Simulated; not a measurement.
# LiTiH3: a trial structure relaxed, part 3 of 4

Aim: relax a trial structure of LiTiH3 and see where it ends, then test the end with a random kick.

DFT PBE, scalar-relativistic, plane waves, PAW.

**7. Random kick, then relaxation**

Atoms are moved at random (σ = 0.05 Å a coordinate) and the cell is strained at random (σ = 1.5 % a component).

The input, input.yaml:

```yaml
crystal:
  lattice:
    - [4.9486567159, 0.0796738615, 0.045119855]
    - [0.0796738615, 4.8049223939, -0.0118870846]
    - [-2.480914325, -2.4510582848, 3.6493115105]
  atoms:
    - { symbol: Li, position: [0.2446622392, 0.7458044908, 0.4875261289] }
    - { symbol: Li, position: [0.7383706946, 0.2433333708, 0.4901191016] }
    - { symbol: Ti, position: [0.5100278823, 0.4922256593, 0.0006862999] }
    - { symbol: Ti, position: [0.0019518895, 0.9966017091, 0.0077300133] }
    - { symbol: H, position: [0.8183171878, 0.3320816233, 0.9818023101] }
    - { symbol: H, position: [0.6462046449, 0.8407621782, 1.0117685916] }
    - { symbol: H, position: [0.7646574768, 0.7629690663, 0.5209175092] }
    - { symbol: H, position: [0.1755139004, 0.6618883176, -0.0123554915] }
    - { symbol: H, position: [0.3382988872, 0.1787408851, 0.0096976636] }
    - { symbol: H, position: [0.2619951974, 0.2455926996, 0.5021078732] }
basis:
  ecutwfc: 420
kpoints:
  mp_grid: { grid: [6, 6, 6] }
hamiltonian:
  xc: pbe
scf:
  occupations: { method: gaussian, width: 0.2 }
  lower_state_search: "off"
output:
  forces: true
  stress: true
  eigenvalues: true
relax:
  adjacent_minimum: "off"
  f_tol: 0.025
  max_steps: 60
  cell: { stress_tol: 0.25 }
```

Run with:

```sh
$ dft run input.yaml --threads 1 --pin off --max-ram 2048MiB --backend cpu --events-out ev --progress --plain --runs-dir out
```

The program printed:

```text
Warning: RAYON_NUM_THREADS=1 ignored (pool sized by the plan → 1); use --threads N
[... 10 set-up lines as earlier in the session ...]
Crystal: 10 atoms, lattice volume = 87.137 Å³
Basis set: ecut = 420 eV, 1711 PW (Γ), exchange–correlation on 72×72×72 points (8 copies of the dense FFT grid, shifted against one another)
Bands: 28, of which v1, the nominal top of the filled ones, is band 18 counted from 1 (17 counted from 0)
Symmetry: 1 space group operations
Space group: P1 (ITA 1), of the structure as read, at distance tolerance 4.4e-5 Å
k-points: 112 of 216 (time reversal used)
[... 10 set-up lines as earlier in the session ...]
SCF iter   1: F=—  HF=-5505.564385 eV  |F-HF|=—  |Δ(HF+E_count)|=         —  Δρ=1.52e-2  dr2=2.34e-1  ethr=1.77e-3  ⟨swp⟩=5.3  Hψ=12256  notcnv=0
preconditioner: auto → Kerker (q_TF=auto, 2.355 Å⁻¹)  [metal: Δε(μ)=0.006 eV  Ē_g=6.304 eV  σ=0.200 eV  W_gap=0.02  n_scr=14 (ndim 8)  ℏωp=15.9 eV  f_vac=0.000  D(μ)=5.23/eV (n_scr^D=58)]
SCF iter   2: F=—  HF=-5505.530448 eV  |F-HF|=—  |Δ(HF+E_count)|=   3.39e-2  Δρ=8.04e-3  dr2=6.78e-2  ethr=6.51e-4  ⟨swp⟩=1.9  Hψ=4287  notcnv=0
SCF iter   3: F=—  HF=-5505.517660 eV  |F-HF|=—  |Δ(HF+E_count)|=   1.28e-2  Δρ=1.22e-3  dr2=2.19e-3  ethr=1.88e-4  ⟨swp⟩=2.0  Hψ=3488  notcnv=0
SCF iter   4: F=—  HF=-5505.517467 eV  |F-HF|=—  |Δ(HF+E_count)|=   1.93e-4  Δρ=3.78e-4  dr2=1.84e-4  ethr=6.09e-6  ⟨swp⟩=2.0  Hψ=3720  notcnv=0
SCF iter   5: F=—  HF=-5505.517445 eV  |F-HF|=—  |Δ(HF+E_count)|=   2.19e-5  Δρ=9.08e-5  dr2=1.02e-5  ethr=5.10e-7  ⟨swp⟩=2.5  Hψ=4230  notcnv=0
SCF iter   6: F=—  HF=-5505.517454 eV  |F-HF|=—  |Δ(HF+E_count)|=   8.93e-6  Δρ=1.92e-5  dr2=2.67e-7  ethr=2.84e-8  ⟨swp⟩=2.0  Hψ=3930  notcnv=0  defer=126
SCF iter   7: F=-5505.517454 eV  HF=-5505.517454 eV  |F-HF|=1.90e-10  |Δ(HF+E_count)|=   7.50e-8  Δρ=5.59e-6  dr2=2.49e-8  ethr=2.78e-10  ⟨swp⟩=8.4  Hψ=11015  notcnv=0
SCF 1 converged in 7 iterations: F = -5505.517454 eV  dr2 = 2.49e-8
relax step   1: F+E_penalty+E_count = -5505.51745416 eV  Δ(F+E_penalty+E_count) = +0.000e0 eV  max|allowed force component| = 9.705e-1 eV/Å  Δτ_max = 0.0000 Å  P = +1.403 GPa  Ω = 87.137 Å³  (7 SCF iters, dr2 threshold 1.00e-7 eV, accepted)
Crystal: 10 atoms, lattice volume = 87.099 Å³
Basis set: ecut = 420 eV, 1723 PW (Γ), exchange–correlation on 72×72×72 points (8 copies of the dense FFT grid, shifted against one another)
[... 2 set-up lines as earlier in the session ...]
iter 1 solved again at ethr=2.29e-3 eV; its pass at ethr=3.10e-3 eV (dr2=8.24e-1 eV) is discarded
SCF iter   1: F=—  HF=-5505.727133 eV  |F-HF|=—  |Δ(HF+E_count)|=         —  Δρ=2.39e-2  dr2=8.25e-1  ethr=2.29e-3  ⟨swp⟩=1.0  Hψ=15241  notcnv=0
preconditioner: auto → Kerker (q_TF=auto, 2.355 Å⁻¹)  [metal: Δε(μ)=0.007 eV  Ē_g=6.474 eV  σ=0.200 eV  W_gap=0.02  n_scr=14 (ndim 8)  ℏωp=15.9 eV  f_vac=0.000  D(μ)=4.76/eV (n_scr^D=58)]
SCF iter   2: F=—  HF=-5505.671740 eV  |F-HF|=—  |Δ(HF+E_count)|=   5.54e-2  Δρ=1.26e-2  dr2=2.32e-1  ethr=2.29e-3  ⟨swp⟩=1.0  Hψ=3136  notcnv=0
SCF iter   3: F=—  HF=-5505.649144 eV  |F-HF|=—  |Δ(HF+E_count)|=   2.26e-2  Δρ=1.84e-3  dr2=2.91e-3  ethr=6.44e-4  ⟨swp⟩=1.0  Hψ=3136  notcnv=0
SCF iter   4: F=—  HF=-5505.649194 eV  |F-HF|=—  |Δ(HF+E_count)|=   5.02e-5  Δρ=5.97e-4  dr2=4.35e-4  ethr=8.09e-6  ⟨swp⟩=2.1  Hψ=3688  notcnv=0
SCF iter   5: F=—  HF=-5505.649176 eV  |F-HF|=—  |Δ(HF+E_count)|=   1.82e-5  Δρ=1.47e-4  dr2=2.74e-5  ethr=1.21e-6  ⟨swp⟩=1.8  Hψ=3623  notcnv=0
SCF iter   6: F=—  HF=-5505.649177 eV  |F-HF|=—  |Δ(HF+E_count)|=   1.14e-6  Δρ=4.42e-5  dr2=2.29e-6  ethr=7.62e-8  ⟨swp⟩=2.3  Hψ=4672  notcnv=0
SCF iter   7: F=-5505.649177 eV  HF=-5505.649177 eV  |F-HF|=7.31e-8  |Δ(HF+E_count)|=   1.43e-7  Δρ=1.46e-5  dr2=2.02e-7  ethr=2.78e-9  ⟨swp⟩=6.0  Hψ=13549  notcnv=0
SCF 2 converged in 7 iterations: F = -5505.649177 eV  dr2 = 2.02e-7
relax step   2: F+E_penalty+E_count = -5505.64917734 eV  Δ(F+E_penalty+E_count) = -1.317e-1 eV  max|allowed force component| = 5.531e-1 eV/Å  Δτ_max = 0.1488 Å  P = +1.034 GPa  Ω = 87.099 Å³  energy of the carried Pulay correction = +3.424e-5 eV  (7 SCF iters, dr2 threshold 1.00e-6 eV, accepted)
Crystal: 10 atoms, lattice volume = 87.934 Å³
Basis set: ecut = 420 eV, 1737 PW (Γ), exchange–correlation on 72×72×72 points (8 copies of the dense FFT grid, shifted against one another)
iter 1 solved again at ethr=6.67e-4 eV; its pass at ethr=3.10e-3 eV (dr2=2.40e-1 eV) is discarded
SCF iter   1: F=—  HF=-5505.797100 eV  |F-HF|=—  |Δ(HF+E_count)|=         —  Δρ=1.68e-2  dr2=2.37e-1  ethr=6.67e-4  ⟨swp⟩=1.0  Hψ=15187  notcnv=0
preconditioner: auto → Kerker (q_TF=auto, 2.351 Å⁻¹)  [metal: Δε(μ)=0.008 eV  Ē_g=6.401 eV  σ=0.200 eV  W_gap=0.02  n_scr=14 (ndim 8)  ℏωp=15.8 eV  f_vac=0.000  D(μ)=4.67/eV (n_scr^D=58)]
SCF iter   2: F=—  HF=-5505.766655 eV  |F-HF|=—  |Δ(HF+E_count)|=   3.04e-2  Δρ=9.55e-3  dr2=8.38e-2  ethr=6.59e-4  ⟨swp⟩=1.0  Hψ=3136  notcnv=0
SCF iter   3: F=—  HF=-5505.747402 eV  |F-HF|=—  |Δ(HF+E_count)|=   1.93e-2  Δρ=1.22e-3  dr2=2.20e-3  ethr=2.33e-4  ⟨swp⟩=2.0  Hψ=3490  notcnv=0
SCF iter   4: F=—  HF=-5505.747034 eV  |F-HF|=—  |Δ(HF+E_count)|=   3.68e-4  Δρ=4.87e-4  dr2=3.19e-4  ethr=6.11e-6  ⟨swp⟩=2.0  Hψ=3536  notcnv=0
SCF iter   5: F=—  HF=-5505.747019 eV  |F-HF|=—  |Δ(HF+E_count)|=   1.54e-5  Δρ=1.23e-4  dr2=1.84e-5  ethr=8.86e-7  ⟨swp⟩=2.2  Hψ=3955  notcnv=0
SCF iter   6: F=—  HF=-5505.747021 eV  |F-HF|=—  |Δ(HF+E_count)|=   2.18e-6  Δρ=3.95e-5  dr2=1.65e-6  ethr=5.11e-8  ⟨swp⟩=2.3  Hψ=4887  notcnv=0
SCF iter   7: F=-5505.747021 eV  HF=-5505.747021 eV  |F-HF|=5.86e-9  |Δ(HF+E_count)|=   9.84e-8  Δρ=1.10e-5  dr2=1.11e-7  ethr=2.78e-9  ⟨swp⟩=6.0  Hψ=11956  notcnv=0
SCF 3 converged in 7 iterations: F = -5505.747021 eV  dr2 = 1.11e-7
relax step   3: F+E_penalty+E_count = -5505.74702079 eV  Δ(F+E_penalty+E_count) = -9.784e-2 eV  max|allowed force component| = 1.125e-1 eV/Å  Δτ_max = 0.2000 Å  P = -0.146 GPa  Ω = 87.934 Å³  energy of the carried Pulay correction = -7.198e-4 eV  (7 SCF iters, dr2 threshold 1.00e-6 eV, accepted)
[... from here on, the SCF cycles and remarks between the steps are left out ...]
relax step   4: F+E_penalty+E_count = -5505.80296140 eV  Δ(F+E_penalty+E_count) = -5.594e-2 eV  max|allowed force component| = 2.077e-1 eV/Å  Δτ_max = 0.1921 Å  P = -0.677 GPa  Ω = 87.668 Å³  energy of the carried Pulay correction = -4.805e-4 eV  (6 SCF iters, dr2 threshold 8.34e-7 eV, accepted)
relax step   5: F+E_penalty+E_count = -5505.88575459 eV  Δ(F+E_penalty+E_count) = -8.279e-2 eV  max|allowed force component| = 8.128e-2 eV/Å  Δτ_max = 0.2000 Å  P = -0.194 GPa  Ω = 86.111 Å³  energy of the carried Pulay correction = +9.369e-4 eV  (6 SCF iters, dr2 threshold 1.00e-6 eV, accepted)
relax step   6: F+E_penalty+E_count = -5505.91515299 eV  Δ(F+E_penalty+E_count) = -2.940e-2 eV  max|allowed force component| = 8.317e-2 eV/Å  Δτ_max = 0.1983 Å  P = +0.224 GPa  Ω = 84.831 Å³  energy of the carried Pulay correction = +2.121e-3 eV  (6 SCF iters, dr2 threshold 1.00e-6 eV, accepted)
relax step   7: F+E_penalty+E_count = -5505.93666470 eV  Δ(F+E_penalty+E_count) = -2.151e-2 eV  max|allowed force component| = 2.237e-2 eV/Å  Δτ_max = 0.0961 Å  P = -0.133 GPa  Ω = 84.562 Å³  energy of the carried Pulay correction = +2.372e-3 eV  (6 SCF iters, dr2 threshold 8.24e-7 eV, accepted)
relax step   8: F+E_penalty+E_count = -5505.87385150 eV  Δ(F+E_penalty+E_count) = +6.281e-2 eV  max|allowed force component| = 4.035e-1 eV/Å  Δτ_max = 0.1459 Å  P = -1.326 GPa  Ω = 83.663 Å³  energy of the carried Pulay correction = +3.217e-3 eV  (7 SCF iters, dr2 threshold 1.72e-7 eV, rejected (line search))
relax step   9: F+E_penalty+E_count = -5505.94037845 eV  Δ(F+E_penalty+E_count) = -3.714e-3 eV  max|allowed force component| = 2.457e-3 eV/Å  Δτ_max = 0.0269 Å  P = -0.068 GPa  Ω = 83.890 Å³  energy of the carried Pulay correction = +3.003e-3 eV  (8 SCF iters, accepted)
relax step  10: F+E_penalty+E_count = -5505.94057272 eV  Δ(F+E_penalty+E_count) = -1.943e-4 eV  max|allowed force component| = 3.532e-3 eV/Å  Δτ_max = 0.0038 Å  P = +0.015 GPa  Ω = 83.732 Å³  energy of the carried Pulay correction = +3.151e-3 eV  (6 SCF iters, accepted)
relax step  11: F+E_penalty+E_count = -5505.94056453 eV  Δ(F+E_penalty+E_count) = +8.190e-6 eV  max|allowed force component| = 2.063e-3 eV/Å  Δτ_max = 0.0015 Å  P = +0.004 GPa  Ω = 83.750 Å³  energy of the carried Pulay correction = +3.135e-3 eV  (6 SCF iters, accepted)
relax step  12: F+E_penalty+E_count = -5505.94055697 eV  Δ(F+E_penalty+E_count) = +7.560e-6 eV  max|allowed force component| = 1.054e-3 eV/Å  Δτ_max = 0.0009 Å  P = -0.000 GPa  Ω = 83.760 Å³  energy of the carried Pulay correction = +3.125e-3 eV  (6 SCF iters, accepted)
relax step  13: F+E_penalty+E_count = -5505.94055853 eV  Δ(F+E_penalty+E_count) = -1.553e-6 eV  max|allowed force component| = 7.735e-4 eV/Å  Δτ_max = 0.0011 Å  P = -0.001 GPa  Ω = 83.760 Å³  energy of the carried Pulay correction = +3.125e-3 eV  (6 SCF iters, accepted)
relax step  14: F+E_penalty+E_count = -5505.94056178 eV  Δ(F+E_penalty+E_count) = -3.254e-6 eV  max|allowed force component| = 1.854e-3 eV/Å  Δτ_max = 0.0041 Å  P = -0.004 GPa  Ω = 83.762 Å³  energy of the carried Pulay correction = +3.124e-3 eV  (6 SCF iters, accepted)
relax step  15: F+E_penalty+E_count = -5505.94060325 eV  Δ(F+E_penalty+E_count) = -4.147e-5 eV  max|allowed force component| = 8.727e-3 eV/Å  Δτ_max = 0.0286 Å  P = -0.024 GPa  Ω = 83.761 Å³  energy of the carried Pulay correction = +3.125e-3 eV  (7 SCF iters, accepted)
relax step  16: F+E_penalty+E_count = -5505.94069531 eV  Δ(F+E_penalty+E_count) = -9.205e-5 eV  max|allowed force component| = 1.410e-2 eV/Å  Δτ_max = 0.0275 Å  P = -0.045 GPa  Ω = 83.756 Å³  energy of the carried Pulay correction = +3.130e-3 eV  (7 SCF iters, accepted)
relax step  17: F+E_penalty+E_count = -5505.94086330 eV  Δ(F+E_penalty+E_count) = -1.680e-4 eV  max|allowed force component| = 1.738e-2 eV/Å  Δτ_max = 0.0265 Å  P = -0.060 GPa  Ω = 83.732 Å³  energy of the carried Pulay correction = +3.152e-3 eV  (7 SCF iters, accepted)
relax step  18: F+E_penalty+E_count = -5505.94991592 eV  Δ(F+E_penalty+E_count) = -9.053e-3 eV  max|allowed force component| = 1.761e-2 eV/Å  Δτ_max = 0.0000 Å  P = +0.067 GPa  Ω = 83.732 Å³  stress off target by 3.39e-1 GPa  SCF on the basis re-selected at this cell (its energy is not comparable with the rows above)  (6 SCF iters)
relax step  19: F+E_penalty+E_count = -5505.94787156 eV  Δ(F+E_penalty+E_count) = +2.044e-3 eV  max|allowed force component| = 5.269e-2 eV/Å  Δτ_max = 0.1505 Å  P = -0.031 GPa  Ω = 83.309 Å³  energy of the carried Pulay correction = +3.821e-4 eV  (6 SCF iters, dr2 threshold 2.87e-7 eV, rejected (line search))
relax step  20: F+E_penalty+E_count = -5505.95151759 eV  Δ(F+E_penalty+E_count) = -1.602e-3 eV  max|allowed force component| = 1.798e-2 eV/Å  Δτ_max = 0.0280 Å  P = +0.254 GPa  Ω = 83.093 Å³  energy of the carried Pulay correction = +5.828e-4 eV  (8 SCF iters, accepted)
relax step  21: F+E_penalty+E_count = -5505.95247055 eV  Δ(F+E_penalty+E_count) = -9.530e-4 eV  max|allowed force component| = 3.021e-3 eV/Å  Δτ_max = 0.0459 Å  P = +0.017 GPa  Ω = 83.384 Å³  energy of the carried Pulay correction = +3.130e-4 eV  (6 SCF iters, dr2 threshold 3.39e-7 eV, accepted)
iter 1 solved again at ethr=2.21e-9 eV; its pass at ethr=3.10e-3 eV (dr2=7.95e-7 eV) is discarded
SCF iter   1: F=—  HF=-5505.952173 eV  |F-HF|=—  |Δ(HF+E_count)|=         —  Δρ=7.61e-5  dr2=2.30e-7  ethr=2.21e-9  ⟨swp⟩=3.1  Hψ=21858  notcnv=0
preconditioner: auto → Kerker (q_TF=auto, 2.372 Å⁻¹)  [metal: Δε(μ)=0.047 eV  Ē_g=6.385 eV  σ=0.200 eV  W_gap=0.13  n_scr=14 (ndim 8)  ℏωp=16.3 eV  f_vac=0.000  D(μ)=4.76/eV (n_scr^D=54)]
SCF iter   2: F=—  HF=-5505.952201 eV  |F-HF|=—  |Δ(HF+E_count)|=   2.86e-5  Δρ=3.93e-5  dr2=6.72e-8  ethr=6.39e-10  ⟨swp⟩=2.0  Hψ=4852  notcnv=0
iter 3 did not close the SCF: its close was put off for the readings that it lacked (scf_convergence_deferred on its scf_iter line)
SCF iter   3: F=-5505.952208 eV  HF=-5505.952208 eV  |F-HF|=3.18e-9  |Δ(HF+E_count)|=   6.45e-6  Δρ=1.22e-6  dr2=1.20e-9  ethr=1.87e-10  ⟨swp⟩=2.0  Hψ=4050  notcnv=0
iter 4 did not close the SCF: its close was put off for the readings that it lacked (scf_convergence_deferred on its scf_iter line)
SCF iter   4: F=-5505.952208 eV  HF=-5505.952208 eV  |F-HF|=8.46e-11  |Δ(HF+E_count)|=   3.28e-9  Δρ=4.10e-7  dr2=2.06e-10  ethr=3.34e-12  ⟨swp⟩=2.2  Hψ=3979  notcnv=0
iter 5 did not close the SCF: its close was put off for the readings that it lacked (scf_convergence_deferred on its scf_iter line)
SCF iter   5: F=-5505.952208 eV  HF=-5505.952208 eV  |F-HF|=1.27e-11  |Δ(HF+E_count)|=  1.02e-10  Δρ=1.00e-7  dr2=5.35e-12  ethr=1.00e-12  ⟨swp⟩=2.0  Hψ=4898  notcnv=0
SCF iter   6: F=-5505.952208 eV  HF=-5505.952208 eV  |F-HF|=1.82e-12  |Δ(HF+E_count)|=  1.36e-11  Δρ=2.70e-8  dr2=4.17e-13  ethr=1.00e-12  ⟨swp⟩=1.0  Hψ=6755  notcnv=0
SCF 22 converged in 6 iterations: F = -5505.952208 eV  dr2 = 4.17e-13
relax step  22: F+E_penalty+E_count = -5505.95220779 eV  Δ(F+E_penalty+E_count) = +2.628e-4 eV  max|allowed force component| = 3.014e-3 eV/Å  Δτ_max = 0.0000 Å  P = +0.014 GPa  Ω = 83.384 Å³  stress off target by 2.57e-2 GPa  SCF on the basis re-selected at this cell (its energy is not comparable with the rows above)  (6 SCF iters)
basis re-selected at this cell: Δ(F+E_penalty+E_count) = +2.628e-4 eV, ΔP = -0.003 GPa vs the last step (what re-selecting the basis moved, of the pressure what is left beyond the Pulay correction that the steps carried, after the strain that the cell walked since its last selection, with what the two solves' SCF thresholds leave and, on support functions, any second-order correction that the steps lacked; it is no measure of the basis error at this ecutwfc). This SCF's stress stands 2.57e-2 GPa from its target on what of the cell is left free (relax.cell.stress_tol is 2.50e-1 GPa) and its largest allowed force component is 3.01e-3 eV/Å (relax.f_tol is 2.50e-2 eV/Å): within both
SCF converged after 6 iterations
Free energy (F): -5505.952208 eV
Harris-Foulkes:  -5505.952208 eV  (|F-HF|=1.82e-12)
Internal energy: -5505.857095 eV  (E = F + TS)
E sigma→0 (E₀):  -5505.904652 eV
Entropy (-TS):   -0.095112 eV (-9.511 meV/atom)
Fermi energy:    6.647334 eV
--- Per-component energies (eV) ---
  E_band       = -631.120925
  E_kinetic    = 672.589992
  E_local      = -2501.612371  (includes V_loc(G=0)·N_el)
  E_nonlocal   = -41.758931
  E_hartree    = 976.733865
  E_xc         = -271.953436
  E_vxc        = -343.503134  (∫ρ·V_xc dr)
  E_paw        = -2140.053971  (= ΣΔE_a)
  E_vpaw       = -370.296818  (= ΣTr[D̂ρ^β])
  E_aug_tail   = -0.007376  (compensation charges beyond the density's cutoff)
  E_ewald      = -2199.794867
  E_smearing   = -0.095112  (= −TS)
  E_closure    = -0.000000  (closes the sum)
  Σ components = -5505.952208   (vs F -5505.952208, Δ=0.00e0)
--- Forces (eV/Å), atoms counted from 1 ---
  atom   1  Li     0.00179008     0.00166165    -0.00113465
  atom   2  Li     0.00069309     0.00091199    -0.00207431
  atom   3  Ti    -0.00006107    -0.00027226    -0.00014321
  atom   4  Ti    -0.00024770    -0.00025532    -0.00013571
  atom   5  H     -0.00089368    -0.00072156     0.00252174
  atom   6  H     -0.00119745     0.00088064    -0.00142394
  atom   7  H      0.00010592     0.00183719     0.00036417
  atom   8  H     -0.00262289    -0.00260730     0.00301388
  atom   9  H      0.00047246    -0.00127107    -0.00134814
  atom  10  H      0.00196092    -0.00016437     0.00036074
  max |Σ_I F_I| component: 5.69e-7 eV/Å
--- Stress (GPa, compression-positive) ---
        0.013603       0.004331      -0.005686
        0.004331       0.010809      -0.006675
       -0.005686      -0.006675       0.017386
  P = ⅓ Tr σ = 0.0139 GPa (0.139 kbar)
--- Band table (eV; the first three rows and the last of 112) ---
  k-point 0: bands = ["-50.4563", "-50.4341", "-38.9584", "-38.9503", "-26.7976", "-26.7805", "-26.7590", "-26.7111", "-26.6686", "-26.6126", "-1.8759", "1.4426", "2.1085", "3.5764", "4.0938", "4.4474", "5.3019", "5.5108", "5.8676", "7.9049", "7.9862", "8.2653", "8.5301", "8.8989", "10.3436", "11.3058", "11.5400", "12.2299"]
  k-point 1: bands = ["-50.4536", "-50.4367", "-38.9575", "-38.9512", "-26.7911", "-26.7666", "-26.7637", "-26.6980", "-26.6901", "-26.6227", "-1.5626", "1.4498", "2.0938", "3.0654", "3.7444", "3.7533", "5.6437", "5.9556", "6.3840", "7.6912", "7.9863", "8.2104", "8.2431", "9.1886", "10.3955", "10.5562", "11.3890", "12.4220"]
  k-point 2: bands = ["-50.4483", "-50.4419", "-38.9558", "-38.9529", "-26.7933", "-26.7811", "-26.7421", "-26.7402", "-26.6525", "-26.6272", "-0.8026", "1.4099", "2.0594", "2.0852", "3.1611", "3.2068", "5.7541", "6.6887", "7.2333", "7.3138", "7.7842", "8.0223", "8.1460", "9.3096", "9.7503", "10.8440", "11.4315", "12.3591"]
  k-point 111: bands = ["-50.4457", "-50.4445", "-38.9547", "-38.9540", "-26.8015", "-26.7953", "-26.7558", "-26.7351", "-26.6268", "-26.6232", "-0.2904", "1.3382", "1.6150", "2.1819", "2.6806", "3.0496", "5.8161", "6.4479", "7.5822", "7.6791", "7.7240", "8.0272", "8.1326", "9.2608", "9.8611", "10.9223", "11.4322", "12.0859"]
--- Relaxed structure (20 steps of the walk, 18 accepted, 2 SCFs on fresh bases) ---
  F+E_penalty+E_count = -5505.95220779 eV   max|allowed force component| = 3.014e-3 eV/Å   (the final SCF, on the basis selected at the relaxed cell)
  cell:  # Å, volume = 83.3842 Å³
    - [5.060205373491399, -0.42826735731085647, -0.08255186682517615]
    - [-0.41497347967588305, 5.061628516335944, -0.0745171911990549]
    - [-2.3779544540223156, -2.3766007769371353, 3.358787789440829]
  atoms:
    - { symbol: Li, position: [0.2739098684267991, 0.7739262420530748, 0.5107592550628429] }
    - { symbol: Li, position: [0.7260753507410772, 0.22605566905406602, 0.4627595633238869] }
    - { symbol: Ti, position: [0.5000059739023813, 0.5000077314596723, 0.00013615623673844668] }
    - { symbol: Ti, position: [8.715318378741191e-6, 1.0000105020792158, 0.00010203326724918943] }
    - { symbol: H, position: [0.8550711476649728, 0.35505883315535847, 1.1303438913456065] }
    - { symbol: H, position: [0.6405861358001292, 0.8445483750907024, 0.9865986273923545] }
    - { symbol: H, position: [0.6553735606568034, 0.859478432733142, 0.5014615121881045] }
    - { symbol: H, position: [0.14491054657239766, 0.6449184975003601, -0.08020630841090011] }
    - { symbol: H, position: [0.3445790124928541, 0.14055543847471305, -0.01342570473759591] }
    - { symbol: H, position: [0.3594796885242074, 0.15544027849969605, 0.5014709742317136] }
```

It took 5.2 min on 1 thread of Intel Xeon 6975P-C (Granite Rapids), shared host; peak memory 0.58 GiB.

The steps of the relaxation:

| step | energy from step 1 (eV/cell) | largest force component (eV/Å) | pressure (GPa) | volume (Å³) |
| --- | --- | --- | --- | --- |
| 1 | 0.0000 | 0.9705 | 1.40 | 87.14 |
| 2 | -0.1317 | 0.5531 | 1.03 | 87.10 |
| 3 | -0.2296 | 0.1125 | -0.15 | 87.93 |
| 4 | -0.2855 | 0.2077 | -0.68 | 87.67 |
| 5 | -0.3683 | 0.0813 | -0.19 | 86.11 |
| 6 | -0.3977 | 0.0832 | 0.22 | 84.83 |
| 7 | -0.4192 | 0.0224 | -0.13 | 84.56 |
| 8 | -0.3564 | 0.4035 | -1.33 | 83.66 |
| 9 | -0.4229 | 0.0025 | -0.07 | 83.89 |
| 10 | -0.4231 | 0.0035 | 0.01 | 83.73 |
| 11 | -0.4231 | 0.0021 | 0.00 | 83.75 |
| 12 | -0.4231 | 0.0011 | 0.00 | 83.76 |
| 13 | -0.4231 | 0.0008 | 0.00 | 83.76 |
| 14 | -0.4231 | 0.0019 | 0.00 | 83.76 |
| 15 | -0.4231 | 0.0087 | -0.02 | 83.76 |
| 16 | -0.4232 | 0.0141 | -0.04 | 83.76 |
| 17 | -0.4234 | 0.0174 | -0.06 | 83.73 |
| 18 | -0.4325 | 0.0176 | 0.07 | 83.73 |
| 19 | -0.4304 | 0.0527 | -0.03 | 83.31 |
| 20 | -0.4341 | 0.0180 | 0.25 | 83.09 |
| 21 | -0.4350 | 0.0030 | 0.02 | 83.38 |
| 22 | -0.4348 | 0.0030 | 0.01 | 83.38 |

Step 1 is the start. Steps 18, 22 each repeat the geometry before them on a plane-wave basis chosen anew, so the energy can jump there without any move. Steps 8, 19 were tried and not accepted.

|  | before | after | change |
| --- | --- | --- | --- |
| a (Å) | 4.950 | 5.079 | +2.6 % |
| b (Å) | 4.806 | 5.079 | +5.7 % |
| c (Å) | 5.048 | 4.752 | -5.9 % |
| α (°) | 119.70 | 117.90 | -1.5 % |
| β (°) | 119.51 | 117.89 | -1.4 % |
| γ (°) | 88.13 | 99.51 | +12.9 % |
| volume (Å³/atom) | 8.71 | 8.34 | -4.3 % |
| shortest distance (Å) | 1.710 | 1.820 | +6.4 % |
| space group (0.01 Å) | P1 | Ima2 | changed |

Against the unmoved cell on the same mesh the energy changed by -23.9 meV/atom and the volume by -5.2 %. At a tolerance of 0.1 Å, which suits this loose relaxation, its space group is Ima2. The end is relaxed again on a finer mesh, to see whether the gain is real. 

(Continued in part 4 of 4.)
